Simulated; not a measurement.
# TiBr3: a trial structure relaxed

Where does TiBr3 go from the start given, A15 type (Pm-3n, No. 223)?

Computed with an electronic-structure code (DFT PBE, scalar-relativistic, plane waves, PAW, unless a step's input says otherwise).

## Step 1: The system as given

The structure is cubic, space group Pm-3n (No. 223). The conventional cell has a = 6.115 Å, b = 6.115 Å, c = 6.115 Å, α = 90.00°, β = 90.00°, γ = 90.00°. Ti (site symmetry m-3) is surrounded by 12 Br at 3.42 Å. Around Br (site symmetry -4m2) lie 2 Br at 3.06 Å and 4 Ti at 3.42 Å.

Coordinates:

```cif
data_structure
_symmetry_space_group_name_H-M 'Pm-3n'
_symmetry_Int_Tables_number 223
_cell_length_a 6.1152
_cell_length_b 6.1152
_cell_length_c 6.1152
_cell_angle_alpha 90.000
_cell_angle_beta 90.000
_cell_angle_gamma 90.000
_cell_volume 228.68
loop_
_atom_site_label
_atom_site_type_symbol
_atom_site_symmetry_multiplicity
_atom_site_Wyckoff_symbol
_atom_site_fract_x
_atom_site_fract_y
_atom_site_fract_z
_atom_site_occupancy
Ti1 Ti 2 a 0.00000 0.00000 0.00000 1
Br1 Br 6 c 0.00000 0.50000 0.25000 1
```

## Step 2: A first look at the start

File input.yaml:

```yaml
crystal:
  lattice:
    - [6.1151886418, 0.0, 0.0]
    - [0.0, 6.1151886418, 0.0]
    - [0.0, 0.0, 6.1151886418]
  atoms:
    - { symbol: Ti, position: [0.0, 0.0, 0.0], spin: 1.0 }
    - { symbol: Ti, position: [0.5, 0.5, 0.5], spin: 1.0 }
    - { symbol: Br, position: [0.0, 0.5, 0.25] }
    - { symbol: Br, position: [0.0, 0.5, 0.75] }
    - { symbol: Br, position: [0.25, 0.0, 0.5] }
    - { symbol: Br, position: [0.75, 0.0, 0.5] }
    - { symbol: Br, position: [0.5, 0.75, 0.0] }
    - { symbol: Br, position: [0.5, 0.25, 0.0] }
basis:
  ecutwfc: 420
kpoints:
  mp_grid: { grid: [4, 4, 4] }
hamiltonian:
  xc: pbe
scf:
  occupations: { method: gaussian, width: 0.1 }
  lower_state_search: "off"
output:
  forces: true
  stress: true
  eigenvalues: true
  populations: true
magnetization:
  spin_polarized: true
```

Command:

```console
dft run input.yaml --threads 1 --pin off --max-ram 2560MiB --backend cpu --events-out ev --progress --plain --runs-dir out
```

The log of the run:

```text
Warning: RAYON_NUM_THREADS=1 ignored (pool sized by the plan → 1); use --threads N
Engine: dft, x86_64-unknown-linux-gnu
Pseudopotentials: kind: paw
Pseudopotential: Ti, paw, valence charge 12, recommended cutoff 420 eV (normal), Ti.paw
Pseudopotential: Br, paw, valence charge 7, recommended cutoff 420 eV (normal), Br.paw
Functional definition: PBE
  parameter kappa = 0.804
  parameter beta = 0.06672455060314922
  exchange = pbe_x(kappa = kappa, mu = beta*pi^2/3)
  correlation = pbe_c(beta = beta)
Crystal: 8 atoms, lattice volume = 228.681 Å³
Basis set: ecut = 420 eV, 4457 PW (Γ), exchange–correlation on 90×90×90 points (8 copies of the dense FFT grid, shifted against one another)
Bands: 42, of which v1, the nominal top of the filled ones, is band 33 counted from 1 (32 counted from 0)
Symmetry: 48 space group operations
Space group: Pm-3n (ITA 223), of the structure as read, at distance tolerance 6.1e-5 Å
Magnetic group: BNS 223.104 (UNI 1606), of the structure as read, at distance tolerance 6.1e-5 Å
k-points: 10 of 64
Non-local potential: Ti, projectors of the file, l = 0: 3, l = 1: 2, l = 2: 3, l = 3: 1
Non-local potential: Br, projectors of the file, l = 0: 2, l = 1: 2, l = 2: 2
PAW form: soft (Blöchl's): semilocal exchange-correlation on the pseudo side does not see the compensation charge
PAW one-centre angular grid: Ti, 590 points (default); XC on 64 Gauss nodes
PAW one-centre angular grid: Br, 110 points (default); XC on 64 Gauss nodes
Initial density: superposition of atomic densities (chi_scale 0.1, normalization cell, long waves kept (reshape's long-wave potential 0.00 eV rms))
Starting moments: Σ|m| = 2 μB on 2 of 8 sites
Initial wavefunctions: pseudopotential atomic-orbital guess
Functional: x = pbe(κ = 0.804, μ = 0.2195149727645171), c = pbe(β = 0.06672455060314922)
SCF iter   1: F=—  HF=-21700.545269 eV  |F-HF|=—  |Δ(HF+E_count)|=         —  Δρ=9.55e-2 (↑9.55e-2 ↓2.26e-2)  dr2=5.36e1  dr2_m=3.83e0  M=5.655 μB ∫|m|=5.858 μB  β_m=1.00  ethr=3.10e-3  ⟨swp⟩=6.9  Hψ=3427  notcnv=0
preconditioner: auto → Kerker (q_TF=auto, 2.218 Å⁻¹)  [metal: Δε(μ)=0.011 eV  Ē_g=5.201 eV  σ=0.100 eV  W_gap=0.06  n_scr=32 (ndim 8)  ℏωp=17.4 eV  f_vac=0.000  D(μ)=21.63/eV (n_scr^D=256)]
spin=Collinear: Kerker preconditioning applied to the charge; magnetization (m = ρ↑ − ρ↓) channel mixes plain (no charge-response kernel on spin).
SCF iter   2: F=—  HF=-21699.820988 eV  |F-HF|=—  |Δ(HF+E_count)|=   7.24e-1  Δρ=6.77e-2 (↑6.77e-2 ↓1.69e-2)  dr2=1.66e1  dr2_m=2.97e0  M=2.000 μB ∫|m|=2.600 μB  β_m=0.30  ethr=3.10e-3  ⟨swp⟩=3.8  Hψ=2095  notcnv=0  defer=17
SCF iter   3: F=—  HF=-21698.450797 eV  |F-HF|=—  |Δ(HF+E_count)|=    1.37e0  Δρ=2.54e-2 (↑2.54e-2 ↓8.09e-3)  dr2=1.92e0  dr2_m=4.48e-1  M=2.954 μB ∫|m|=3.681 μB  β_m=0.30  ethr=3.10e-3  ⟨swp⟩=3.0  Hψ=1653  notcnv=0  defer=19
SCF iter   4: F=—  HF=-21699.307873 eV  |F-HF|=—  |Δ(HF+E_count)|=   8.57e-1  Δρ=4.13e-2 (↑4.13e-2 ↓1.33e-2)  dr2=1.23e1  dr2_m=4.53e-1  M=4.159 μB ∫|m|=6.100 μB  β_m=1.00  ethr=2.91e-3  ⟨swp⟩=2.9  Hψ=1855  notcnv=0  defer=18
SCF iter   5: F=—  HF=-21698.559051 eV  |F-HF|=—  |Δ(HF+E_count)|=   7.49e-1  Δρ=1.21e-2 (↑1.17e-2 ↓1.21e-2)  dr2=1.37e-2  dr2_m=2.85e-1  M=3.499 μB ∫|m|=4.631 μB  β_m=0.30  ethr=2.91e-3  ⟨swp⟩=2.9  Hψ=1331  notcnv=0  defer=21
SCF iter   6: F=—  HF=-21698.729288 eV  |F-HF|=—  |Δ(HF+E_count)|=   1.70e-1  Δρ=1.77e-2 (↑1.77e-2 ↓7.12e-3)  dr2=5.55e-1  dr2_m=3.16e-1  M=3.237 μB ∫|m|=4.217 μB  β_m=0.30  ethr=2.08e-5  ⟨swp⟩=2.4  Hψ=1700  notcnv=0  defer=22
SCF iter   7: F=—  HF=-21698.764778 eV  |F-HF|=—  |Δ(HF+E_count)|=   3.55e-2  Δρ=6.04e-3 (↑6.04e-3 ↓5.35e-3)  dr2=2.60e-3  dr2_m=6.61e-2  M=3.500 μB ∫|m|=4.473 μB  β_m=1.00  ethr=2.08e-5  ⟨swp⟩=2.0  Hψ=1675  notcnv=0  defer=22
SCF iter   8: F=—  HF=-21698.836538 eV  |F-HF|=—  |Δ(HF+E_count)|=   7.18e-2  Δρ=1.22e-3 (↑1.22e-3 ↓7.69e-4)  dr2=1.59e-3  dr2_m=1.82e-3  M=3.500 μB ∫|m|=4.341 μB  β_m=0.30  ethr=3.94e-6  ⟨swp⟩=2.0  Hψ=1631  notcnv=0  defer=22
SCF iter   9: F=—  HF=-21698.845550 eV  |F-HF|=—  |Δ(HF+E_count)|=   9.01e-3  Δρ=1.40e-3 (↑1.40e-3 ↓2.76e-4)  dr2=4.00e-3  dr2_m=1.33e-3  M=3.500 μB ∫|m|=4.312 μB  β_m=0.30  ethr=2.41e-6  ⟨swp⟩=2.4  Hψ=1368  notcnv=0  defer=22
Mixer restart at iter 9: flushing history
spin-set hold released at iteration 9 (site moments contracting): the magnetisation degrees of freedom join the quasi-Newton model from the next iteration; the mixer history was flushed
SCF iter  10: F=—  HF=-21698.849797 eV  |F-HF|=—  |Δ(HF+E_count)|=   4.25e-3  Δρ=8.56e-4 (↑8.56e-4 ↓2.76e-4)  dr2=4.60e-4  dr2_m=5.26e-4  M=3.500 μB ∫|m|=4.331 μB  β_m=0.53  ethr=2.41e-6  ⟨swp⟩=2.1  Hψ=1055  notcnv=0  defer=22
SCF iter  11: F=—  HF=-21698.854539 eV  |F-HF|=—  |Δ(HF+E_count)|=   4.74e-3  Δρ=5.92e-4 (↑5.92e-4 ↓8.96e-5)  dr2=9.75e-4  dr2_m=2.14e-4  M=3.500 μB ∫|m|=4.305 μB  β_m=0.58  ethr=6.97e-7  ⟨swp⟩=2.0  Hψ=1450  notcnv=0  defer=22
SCF iter  12: F=—  HF=-21698.855241 eV  |F-HF|=—  |Δ(HF+E_count)|=   7.02e-4  Δρ=1.05e-4 (↑1.05e-4 ↓3.05e-5)  dr2=2.94e-5  dr2_m=6.01e-6  M=3.500 μB ∫|m|=4.306 μB  β_m=0.79  ethr=6.97e-7  ⟨swp⟩=2.0  Hψ=1381  notcnv=0  defer=22
SCF iter  13: F=—  HF=-21698.855212 eV  |F-HF|=—  |Δ(HF+E_count)|=   2.89e-5  Δρ=1.70e-5 (↑1.70e-5 ↓8.80e-6)  dr2=3.11e-6  dr2_m=1.28e-7  M=3.500 μB ∫|m|=4.303 μB  β_m=0.89  ethr=4.46e-8  ⟨swp⟩=2.1  Hψ=1444  notcnv=0  defer=27
SCF iter  14: F=—  HF=-21698.855213 eV  |F-HF|=—  |Δ(HF+E_count)|=   3.87e-7  Δρ=4.49e-6 (↑4.49e-6 ↓3.68e-6)  dr2=1.92e-7  dr2_m=9.97e-9  M=3.500 μB ∫|m|=4.304 μB  β_m=0.95  ethr=4.71e-9  ⟨swp⟩=1.6  Hψ=904  notcnv=0  defer=27
SCF iter  15: F=-21698.855213 eV  HF=-21698.855213 eV  |F-HF|=2.48e-8  |Δ(HF+E_count)|=   1.38e-7  Δρ=3.05e-6 (↑3.05e-6 ↓6.90e-7)  dr2=3.48e-8  dr2_m=5.22e-9  M=3.500 μB ∫|m|=4.304 μB  ethr=1.52e-10  ⟨swp⟩=6.7  Hψ=3046  notcnv=0
SCF 1 converged in 15 iterations: F = -21698.855213 eV  dr2 = 3.48e-8
SCF converged after 15 iterations
Magnetization: 3.5000 μB (34.7500 up, 31.2500 down)
Absolute magnetization: 4.3014 μB (∫|ρ↑−ρ↓|, with the PAW one-centre terms)
Spin contamination: 0.1696 ħ² per cell (⟨S²⟩ above its minimum at these occupations)
Per-site moments (μB) at R_I (Å): [(1.7927661307049862, 1.4101289295121269), (1.7927661307049867, 1.4101289295121269), (-0.06038659851211007, 1.26125765737125), (-0.06038659851211012, 1.26125765737125), (-0.06038659851211025, 1.26125765737125), (-0.06038659851211053, 1.26125765737125), (-0.06038659851211044, 1.26125765737125), (-0.06038659851211065, 1.26125765737125)]
Free energy (F): -21698.855213 eV
Harris-Foulkes:  -21698.855213 eV  (|F-HF|=2.48e-8)
Internal energy: -21698.811113 eV  (E = F + TS)
E sigma→0 (E₀):  -21698.833163 eV
Entropy (-TS):   -0.044100 eV (-5.513 meV/atom)
Fermi energy:    4.989868 eV
--- Per-component energies (eV) ---
  E_band       = -574.975983
  E_kinetic    = 1320.537214
  E_local      = -3513.352609  (includes V_loc(G=0)·N_el)
  E_nonlocal   = 449.228536
  E_hartree    = 1215.939107
  E_xc         = -1766.945513
  E_vxc        = -845.816028  (∫ρ·V_xc dr)
  E_paw        = -15580.124289  (= ΣΔE_a)
  E_vpaw       = -417.442659  (= ΣTr[D̂ρ^β])
  E_aug_tail   = 0.000190  (compensation charges beyond the density's cutoff)
  E_ewald      = -3824.093749
  E_smearing   = -0.044100  (= −TS)
  E_closure    = -0.000000  (closes the sum)
  Σ components = -21698.855213   (vs F -21698.855213, Δ=0.00e0)
--- Forces (eV/Å), atoms counted from 1 ---
  atom   1  Ti     0.00000000    -0.00000000     0.00000000
  atom   2  Ti     0.00000000    -0.00000000    -0.00000000
  atom   3  Br     0.00000000    -0.00000000     0.00000000
  atom   4  Br    -0.00000000    -0.00000000    -0.00000000
  atom   5  Br     0.00000000    -0.00000000     0.00000000
  atom   6  Br     0.00000000     0.00000000     0.00000000
  atom   7  Br     0.00000000    -0.00000000     0.00000000
  atom   8  Br    -0.00000000     0.00000000     0.00000000
  max |Σ_I F_I| component: 1.55e-17 eV/Å
--- Stress (GPa, compression-positive) ---
       -5.086817      -0.000000       0.000000
       -0.000000      -5.086817       0.000000
        0.000000       0.000000      -5.086817
  P = ⅓ Tr σ = -5.0868 GPa (-50.868 kbar)
--- Band table (eV; the first three rows and the last of 20) ---
  k-point 0 ↑: bands = ["-53.5296", "-53.5296", "-29.7782", "-29.7782", "-29.7782", "-29.7780", "-29.7780", "-29.7780", "-10.3077", "-9.6953", "-9.6953", "-8.9060", "-8.9060", "-8.9060", "0.2932", "0.2932", "0.6212", "0.9393", "0.9393", "0.9393", "2.2301", "2.2301", "2.2301", "2.9342", "2.9342", "2.9342", "3.1576", "3.1576", "3.1576", "5.1346", "5.1346", "5.1346", "5.2626", "5.2626", "5.2626", "5.2671", "5.2671", "5.4457", "5.4457", "5.4457", "5.4970", "5.4970"]
  k-point 1 ↑: bands = ["-53.5296", "-53.5296", "-29.7782", "-29.7782", "-29.7782", "-29.7780", "-29.7780", "-29.7780", "-10.2139", "-9.7788", "-9.6065", "-9.0557", "-8.9059", "-8.9059", "0.2727", "0.2987", "0.8893", "0.8893", "0.9832", "1.3662", "2.2044", "2.2044", "2.3471", "2.4333", "2.9986", "3.0910", "3.0910", "3.2455", "3.2455", "4.2395", "4.8869", "4.8869", "5.1524", "5.1524", "5.1528", "5.2435", "5.2724", "5.4469", "5.4981", "5.5115", "5.5115", "5.5270"]
  k-point 2 ↑: bands = ["-53.5296", "-53.5296", "-29.7781", "-29.7781", "-29.7781", "-29.7781", "-29.7781", "-29.7781", "-9.9909", "-9.9909", "-9.3613", "-9.3613", "-8.9059", "-8.9059", "0.2559", "0.2559", "0.8415", "0.8415", "1.8469", "1.8469", "2.2119", "2.2119", "2.4326", "2.4326", "2.6523", "2.6523", "3.0474", "3.0474", "3.5682", "3.5682", "4.5871", "4.5871", "5.0914", "5.0914", "5.1977", "5.1977", "5.3553", "5.3553", "5.5182", "5.5182", "5.5311", "5.5311"]
  k-point 9 ↓: bands = ["-51.8941", "-51.8941", "-28.1487", "-28.1487", "-28.1487", "-28.1487", "-28.1487", "-28.1487", "-9.5125", "-9.5125", "-9.5125", "-9.5125", "-9.5125", "-9.5125", "0.5964", "0.5964", "1.9149", "1.9149", "1.9149", "1.9149", "1.9149", "1.9149", "2.9398", "2.9398", "2.9398", "2.9398", "3.0633", "3.0633", "3.0633", "3.0633", "3.0633", "3.0633", "6.4948", "6.4948", "6.4948", "6.4948", "6.6656", "6.6656", "6.6656", "6.6656", "6.6656", "6.6656"]
--- Löwdin populations: 8 sites ---
  site symbol       q [e]    m [muB]
     0     Ti     10.9290     1.9523
     1     Ti     10.9290     1.9523
     2     Br      7.3085    -0.0724
     3     Br      7.3085    -0.0724
     4     Br      7.3085    -0.0724
     5     Br      7.3085    -0.0724
     6     Br      7.3085    -0.0724
     7     Br      7.3085    -0.0724
  spilling = 0.004411 (of n_electrons = 66.000000)
```

Run time: 10 s. Hardware: 1 thread of Intel Xeon 6975P-C (Granite Rapids), shared host; peak memory 0.59 GiB.

By site:

```csv
atom,moment in the atom's sphere (μB),Löwdin electrons
Ti1,1.79,10.93
Ti2,1.79,10.93
Br3,-0.06,7.31
Br4,-0.06,7.31
Br5,-0.06,7.31
Br6,-0.06,7.31
Br7,-0.06,7.31
Br8,-0.06,7.31
```

The Löwdin counts miss 0.29 of the 66 electrons, which the atomic orbitals do not span, so they are no charges.

From the probe: pressure -5.1 GPa, largest force 0.00 eV/Å, gap on this mesh none (metal). With stress or forces this large, a rough relaxation on a coarse mesh goes ahead of the careful one.

[end of part 1 of 3]
